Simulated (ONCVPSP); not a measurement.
# Pseudopotential generation for W: ONCV, PBE

Do these settings give a usable potential? It is generated, then checked for transferability, scattering, ghosts and hardness.

Program: ONCVPSP 4.0.1. Reference atom: PBE, scalar-relativistic, spherical and spin-unpolarised. All values are calculated.

**1. The design**

Typed settings, in words:

```json
{"element": "tungsten (W, Z = 74)", "type": "optimised norm-conserving Vanderbilt (ONCV)", "frozen core": "[Kr] 4d10 4f14", "valence charge": "14", "reference configuration": "5s2 5p6 5d4 6s2", "partial waves": "5s+6s: rc 1.90 bohr, ncon 3, nbas 7, qcut 5.2 1/bohr, 2 projectors; 5p: rc 1.30 bohr, ncon 4, nbas 7, qcut 7.5 1/bohr, 1 projector; 5d: rc 1.30 bohr, ncon 4, nbas 8, qcut 8.9 1/bohr, local", "local potential": "the d channel", "core correction": "Teter function, fcfact 2.5, rcfact 1.3"}
```

An earlier all-electron run gives the scale for the radii.

All-electron outer shells of the reference configuration (PBE, scalar-relativistic, ld1.x):

| shell | level (eV) | outermost node (bohr) | outermost maximum (bohr) |
| --- | --- | --- | --- |
| 5s | -79.07 | 0.53 | 0.96 |
| 5p | -43.20 | 0.57 | 1.09 |
| 4f | -33.21 | – | 0.43 |
| 6s | -5.71 | 1.28 | 2.67 |
| 5d | -4.48 | 0.63 | 1.49 |
| 6p | -1.36 | 1.54 | 3.75 |

**2. The generation run**

File W.dat:

```
# ATOM AND REFERENCE CONFIGURATION
# atsym  z   nc   nv     iexc    psfile
  W 74.00   10    4        4      upf
#
#   n    l    f
    1    0    2.00
    2    0    2.00
    2    1    6.00
    3    0    2.00
    3    1    6.00
    3    2   10.00
    4    0    2.00
    4    1    6.00
    4    2   10.00
    4    3   14.00
    5    0    2.00
    5    1    6.00
    5    2    4.00
    6    0    2.00
#
# PSEUDOPOTENTIAL AND OPTIMIZATION
# lmax
    2
#
#   l,   rc,      ep,       ncon, nbas, qcut
    0    1.90    0.00    3    7    5.20
    1    1.30    0.00    4    7    7.50
    2    1.30    0.00    4    8    8.90
#
# LOCAL POTENTIAL
# lloc, lpopt,  rc(5),   dvloc0
    2    5    1.30    0.00
#
# VANDERBILT-KLEINMAN-BYLANDER PROJECTORs
# l, nproj, debl
    0    2    0.50
    1    1    1.90
    2    0    0.40
#
# MODEL CORE CHARGE
# icmod, fcfact, rcfact
    3    2.50    1.30
#
# LOG DERIVATIVE ANALYSIS
# epsh1, epsh2, depsh
   -4.00    5.00    0.02
#
# OUTPUT GRID
# rlmax, drl
    6.00    0.01
#
# TEST CONFIGURATIONS
# ncnf
    4
# nvcnf
#   n    l    f
    4
    5    0    2.00
    5    1    6.00
    5    2    4.00
    6    0    1.00
#
    4
    5    0    2.00
    5    1    6.00
    5    2    4.00
    6    0    0.00
#
    4
    5    0    2.00
    5    1    6.00
    5    2    3.00
    6    0    0.00
#
    5
    5    0    2.00
    5    1    6.00
    5    2    4.00
    6    0    0.00
    6    1    1.00
#
```

Run with:

```sh
oncvpsp.x < W.dat > W.out
```

The output, W.out (without the consistency checks and plot data):

```text
ONCVPSP  (Optimized Norm-Conservinng Vanderbilt PSeudopotential)
scalar-relativistic version 4.0.1

#   n    l    f        energy (Ha)
    1    0    2.00    -2.5540165E+03
    2    0    2.00    -4.4081250E+02
    2    1    6.00    -3.8546869E+02
    3    0    2.00    -1.0152223E+02
    3    1    6.00    -8.5135760E+01
    3    2   10.00    -6.6302367E+01
    4    0    2.00    -2.0944040E+01
    4    1    6.00    -1.5570103E+01
    4    2   10.00    -8.7621447E+00
    4    3   14.00    -1.2203271E+00
    5    0    2.00    -2.9058909E+00
    5    1    6.00    -1.5876493E+00
    5    2    4.00    -1.6464925E-01
    6    0    2.00    -2.0995059E-01

Reference configufation results
  iterations    36
  all-electron total energy (Ha)   -1.61425134D+04

Begin loop to  construct optimized pseudo wave functions
and semi-local pseudopoentials for all angular momenta

Calculating optimized projector #   1

 for l=   0

    Fraction of norm inside rc  0.977627
    Optimizing pswf for qcut=   5.21 a_B^-1,  ecut=  13.55 Ha
    Residual kinetic energy error=  2.22D-05 Ha

    Energy error per electron        Cutoff
         Ha          eV             Ha
         0.01000     0.27211        4.84
         0.00100     0.02721        6.53
         0.00010     0.00272       10.87
         0.00001     0.00027       34.47

Calculating optimized projector #   2

 for l=   0

    Fraction of norm inside rc  0.097584
    Optimizing pswf for qcut=   5.21 a_B^-1,  ecut=  13.55 Ha
    Residual kinetic energy error=  8.12D-05 Ha

    Energy error per electron        Cutoff
         Ha          eV             Ha
         0.01000     0.27211        4.07
         0.00100     0.02721        8.11
         0.00010     0.00272       13.36
         0.00001     0.00027       46.41

Calculating optimized projector #   1

 for l=   1

    Fraction of norm inside rc  0.593248
    Optimizing pswf for qcut=   7.51 a_B^-1,  ecut=  28.17 Ha
    Residual kinetic energy error=  1.31D-03 Ha

    Energy error per electron        Cutoff
         Ha          eV             Ha
         0.01000     0.27211       21.44
         0.00100     0.02721       30.07
         0.00010     0.00272       79.52
         0.00001     0.00027       94.57

Calculating optimized projector #   1

 for l=   2

    Fraction of norm inside rc  0.198269
    Optimizing pswf for qcut=   8.89 a_B^-1,  ecut=  39.53 Ha
    Residual kinetic energy error=  6.14D-06 Ha

    Energy error per electron        Cutoff
         Ha          eV             Ha
         0.01000     0.27211       10.52
         0.00100     0.02721       13.91
         0.00010     0.00272       17.73
         0.00001     0.00027       30.74

Construct Vanderbilt / Kleinmman-Bylander projectors

B matrix Hermiticity error, ll=   0
   1   2    3.5650E-04

  Orthonormal projector coefficients  6.1473E+00  1.2303E+00

Model core correction analysis
  based on d2Exc/dn_idn_j

d2excae - all-electron derivatives

   -2.864947D-02   -2.496484D-02   -1.054594D-02   -1.580830D-03
   -2.496484D-02   -2.512009D-02   -1.429828D-02   -2.556739D-03
   -1.054592D-02   -1.429828D-02   -1.789952D-02   -1.296839D-02
   -1.580716D-03   -2.556396D-03   -1.296653D-02   -2.405101D-02

d2excps - pseudofunction derivatives with no core correction

   -5.836962D-02   -3.229344D-02   -1.192403D-02   -4.243203D-03
   -3.229286D-02   -3.265227D-02   -1.657835D-02   -2.967045D-03
   -1.192374D-02   -1.657848D-02   -1.887433D-02   -1.317417D-02
   -4.246118D-03   -2.966708D-03   -1.317227D-02   -2.440254D-02

rms 2nd derivative error    8.205612E-03

rmatch, rhocmatch    0.9470   10.0965

Teter function model core charge with specified parameters

d2excps - pseudofunction derivatives with core correction

   -3.682894D-02   -2.571844D-02   -1.048955D-02   -2.502475D-03
   -2.571833D-02   -2.884644D-02   -1.571723D-02   -2.573696D-03
   -1.048951D-02   -1.571733D-02   -1.869128D-02   -1.309031D-02
   -2.502429D-03   -2.573321D-03   -1.308841D-02   -2.424595D-02

rms 2nd derivative error    2.349903E-03

Pseudoatom total energy  -68.582637

Diagnostic tests using Vanderbilt-Kleinman-Bylander pseudopotentials
  1 or more projectors used as specified by nproj input data

   l    rcore       rmatch      e in        delta e   norm test  slope test

   0   1.9067855   1.9646796  -2.9058909   0.0000187   1.0000881   1.0000738
   0   1.9067855   1.9646796  -0.2099506   0.0000121   1.0000914   1.0000039

   1   1.3002626   1.3397414  -1.5876493  -0.0000230   0.9999994   1.0000333

   2   1.3002626   1.3397414  -0.1646492   0.0000195   1.0000277   1.0000421

 Testing for bound ghosts
   n   l    E NL Schr. Eq   E Basis Diag.   E Cutoff

   1   0       -2.905872       -2.905661     52.61
   2   0       -0.209938       -0.185702     52.61

       1                       -2.410149     91.14  WARNING - GHOST(-)
   2   1       -1.587672       -1.586962     91.14

 Testing for highly-localized positive-energy ghosts
       l    <radius>/rc     E Basis Diag.   E Cutoff

Test configuration 0

   n   l     f        eae           eps        diff
   1   0  2.0000-2554.01648257
   2   0  2.0000 -440.81249975
   2   1  6.0000 -385.46869021
   3   0  2.0000 -101.52222840
   3   1  6.0000  -85.13576036
   3   2 10.0000  -66.30236720
   4   0  2.0000  -20.94403960
   4   1  6.0000  -15.57010256
   4   2 10.0000   -8.76214472
   4   3 14.0000   -1.22032709
   5   0  2.0000   -2.90589091   -2.90587221    1.87D-05
   5   1  6.0000   -1.58764932   -1.58767228   -2.30D-05
   5   2  4.0000   -0.16464925   -0.16462975    1.95D-05
   6   0  2.0000   -0.20995059   -0.20993849    1.21D-05

    Total energies and differences
      AE_ref= -1.61425134D+04  AE_tst= -1.61425134D+04  dif=  0.00D+00
      PS_ref= -6.85826372D+01  PS_tst= -6.85826372D+01  dif=  8.53D-14
      PSP excitation error= -8.53D-14

Test configuration 1

   n   l     f        eae           eps        diff
   1   0  2.0000-2554.29339267
   2   0  2.0000 -441.08744223
   2   1  6.0000 -385.74369191
   3   0  2.0000 -101.79738334
   3   1  6.0000  -85.41091876
   3   2 10.0000  -66.57739252
   4   0  2.0000  -21.21929772
   4   1  6.0000  -15.84531711
   4   2 10.0000   -9.03722917
   4   3 14.0000   -1.49534176
   5   0  2.0000   -3.18114191   -3.18439185   -3.25D-03
   5   1  6.0000   -1.86379527   -1.86456562   -7.70D-04
   5   2  4.0000   -0.43098130   -0.43088631    9.50D-05
   6   0  1.0000   -0.44766545   -0.44775060   -8.52D-05

    Total energies and differences
      AE_ref= -1.61425134D+04  AE_tst= -1.61421869D+04  dif=  3.26D-01
      PS_ref= -6.85826372D+01  PS_tst= -6.82560260D+01  dif=  3.27D-01
      PSP excitation error= -1.49D-04

Test configuration 2

   n   l     f        eae           eps        diff
   1   0  2.0000-2554.61257383
   2   0  2.0000 -441.40399517
   2   1  6.0000 -386.06033646
   3   0  2.0000 -102.11383988
   3   1  6.0000  -85.72738216
   3   2 10.0000  -66.89373317
   4   0  2.0000  -21.53583630
   4   1  6.0000  -16.16181158
   4   2 10.0000   -9.35356450
   4   3 14.0000   -1.81143461
   5   0  2.0000   -3.49679521   -3.50787931   -1.11D-02
   5   1  6.0000   -2.17922323   -2.18254515   -3.32D-03
   5   2  4.0000   -0.73062511   -0.73077140   -1.46D-04

    Total energies and differences
      AE_ref= -1.61425134D+04  AE_tst= -1.61416107D+04  dif=  9.03D-01
      PS_ref= -6.85826372D+01  PS_tst= -6.76794330D+01  dif=  9.03D-01
      PSP excitation error= -5.18D-04

Test configuration 3

   n   l     f        eae           eps        diff
   1   0  2.0000-2555.09139038
   2   0  2.0000 -441.88462466
   2   1  6.0000 -386.54100199
   3   0  2.0000 -102.59157382
   3   1  6.0000  -86.20512918
   3   2 10.0000  -67.37199265
   4   0  2.0000  -22.01305344
   4   1  6.0000  -16.63916079
   4   2 10.0000   -9.83111873
   4   3 14.0000   -2.28795387
   5   0  2.0000   -3.96754052   -4.00072815   -3.32D-02
   5   1  6.0000   -2.63955155   -2.65370395   -1.42D-02
   5   2  3.0000   -1.14320517   -1.14736041   -4.16D-03

    Total energies and differences
      AE_ref= -1.61425134D+04  AE_tst= -1.61406779D+04  dif=  1.84D+00
      PS_ref= -6.85826372D+01  PS_tst= -6.67447170D+01  dif=  1.84D+00
      PSP excitation error= -2.46D-03

Test configuration 4

psatom: WARNING lschvkbb convergence error n,l,iter=   3   1   2
ea(ii),et,emin,emax -4.775378E-01 -5.252915E-01 -5.252915E-01 -5.252915E-01
run_config: WARNING for fully non-local PS atom, stg. 2
 WARNING no output for configuration 5
```

Wall time 8.2 s (1 thread of AMD EPYC 7R43, shared host).

Partial waves on a coarse radial grid (AE all-electron, PS pseudo):

```tsv
r (bohr)	5s AE	5s PS
0.095	0.0903	0.1731
0.190	0.2761	0.3404
0.285	-0.4218	0.4964
0.380	-0.6098	0.6361
0.475	-0.2866	0.7555
0.570	0.2023	0.8516
0.665	0.6357	0.9221
0.760	0.9355	0.9663
0.855	1.0988	0.9842
0.950	1.1524	0.9772
1.045	1.1286	0.9480
1.140	1.0560	0.8999
1.235	0.9566	0.8370
1.330	0.8462	0.7637
1.425	0.7352	0.6842
1.520	0.6299	0.6024
1.615	0.5337	0.5216
1.710	0.4483	0.4444
1.805	0.3738	0.3733
1.900	0.3099	0.3099
1.995	0.2557	0.2557
2.090	0.2102	0.2102
2.185	0.1722	0.1721
2.280	0.1406	0.1406
2.375	0.1146	0.1146
2.470	0.0932	0.0931
```

Densities times 4π (e/bohr³); a dash where the program caps the true core:

```tsv
r (bohr)	pseudo valence	true core	model core
0.095	7.39	–	24.77
0.285	7.388	–	21.29
0.475	8.125	–	15.66
0.665	9.46	–	9.753
0.855	10.15	19.38	5.058
1.045	8.822	5.255	2.122
1.235	6.137	1.648	0.6832
1.425	3.786	0.5752	0.1522
1.615	2.263	0.2152	0.01773
1.805	1.382	0.08459	0.0001758
1.995	0.8877	0.03451	0.0004804
2.185	0.6028	0.0145	0.0003183
2.375	0.4288	0.006245	2.246e-05
```

**3. Transferability, from the output's test configurations**

1 test gave no usable energy difference (5s2 5p6 5d4 6s0 6p1).

The tests as a table, with energies relative to 5s2 5p6 5d4 6s2.

```csv
valence configuration,charge,ΔE all-electron (eV),error AE − PS (meV)
5s2 5p6 5d4 6s1,+1,8.883,-4.1
5s2 5p6 5d4 6s0,+2,24.563,-14
5s2 5p6 5d3 6s0,+3,49.945,-67
```

**4. Logarithmic derivatives**

Taken from the files of the generation run. The phase is arctan(r·R′/R) of the radial function R, unwrapped, with energies in Ha. A pole is an energy at which the radial function vanishes at the test radius. The pseudo phase is shifted by a multiple of π to meet the all-electron one at the reference energy. Levels narrower than the energy grid can be missing from the poles. The last column is the largest difference on the grid between −0.5 and +0.5 Ha.

```tsv
channel	radius (bohr)	reference (Ha)	poles AE	poles PS	window around the reference with phases within 0.05 rad (Ha)	largest difference near zero (rad)
s	1.93	-0.21	-2.72, 4.20	-2.72, 4.70	the whole range	0.005
p	1.32	-1.59	1.80	-2.29, 4.39	-1.9 to -0.1	0.060
d	1.32	-0.16	none	4.72	the whole range	0.001
```

Phases (rad) along the scan:

```tsv
E (Ha)	p AE	p PS	d AE	d PS
-3.98	0.687	3.276	1.139	1.128
-3.50	0.394	2.837	1.088	1.076
-3.02	-0.044	2.431	1.020	1.008
-2.54	-0.521	2.066	0.926	0.914
-2.06	-0.877	-0.648	0.790	0.779
-1.58	-1.101	-1.101	0.584	0.575
-1.10	-1.242	-1.226	0.274	0.268
-0.62	-1.339	-1.303	-0.138	-0.140
-0.14	-1.408	-1.359	-0.549	-0.549
0.34	-1.461	-1.401	-0.855	-0.856
0.82	-1.503	-1.435	-1.058	-1.061
1.30	-1.539	-1.462	-1.193	-1.199
1.78	-1.570	-1.485	-1.288	-1.295
2.26	-1.598	-1.505	-1.357	-1.366
2.74	-1.625	-1.523	-1.410	-1.421
3.22	-1.651	-1.538	-1.453	-1.466
3.70	-1.677	-1.552	-1.488	-1.504
4.18	-1.705	-1.565	-1.519	-1.537
4.66	-1.735	-1.577	-1.546	-1.567
```

**5. Convergence and ghost test**

From the same output: the cutoffs (Ha) at which the residual kinetic energy of the hardest occupied pseudo-wave falls to 1 and 0.1 mHa per electron are 30 Ha and 80 Ha.

The program's own ghost test: GHOST(-) flagged for p at -65.6 eV; no localised positive-energy state flagged.

Cutoff (Ha) at which the first wave of each channel reaches a given error (Ha per electron):

```tsv
error	s	p	d
1.0e-02	4.8	21.4	10.5
3.2e-03	5.6	25.4	12.4
1.0e-03	6.5	30.1	13.9
3.2e-04	7.7	64.9	15.5
1.0e-04	10.9	79.5	17.7
3.2e-05	13.0	86.9	26.2
1.0e-05	34.5	94.6	30.7
```

**6. Results**

| quantity | value |
| --- | --- |
| cutoffs for 1 and 0.1 mHa per electron, occupied waves | 30 Ha and 80 Ha |
| bound ghosts | p at -65.58 eV |
| GHOST(+) flags | none at low energy |
| largest test error (AE − PS) | -67 meV, for 5s2 5p6 5d3 6s0 (1 test unsolved) |
| largest phase difference near zero energy, channels read | 0.060 rad |
| rms error of d²Exc/dn², without and with the model core | 8.21 and 2.35 mHa |

In words: It has a bound ghost (p), a state that the atom doesn't have, and that rules the file out. By total energies transferability is fair where solved: the largest error is 67 meV on 49.9 eV, for 5s2 5p6 5d3 6s0. That test lies far up in energy; among those under 40 eV, nearer to bonding, the largest error is 14 meV. Of the tests 1 gave no usable energy difference, which is a warning in itself. The potential is of middling hardness: the looser tolerance needs 30 Ha. The tighter tolerance needs 80 Ha, and converged work needs a cutoff nearer that. At the looser tolerance the 5p wave is the slowest; 5d needs 14 Ha. Of the channels read, p scatters worst near zero energy, by up to 0.06 rad. The pseudo curves have a pole with no partner nearby in the atom's: p at -2.29 Ha. All of this concerns the isolated atom, not yet a solid.
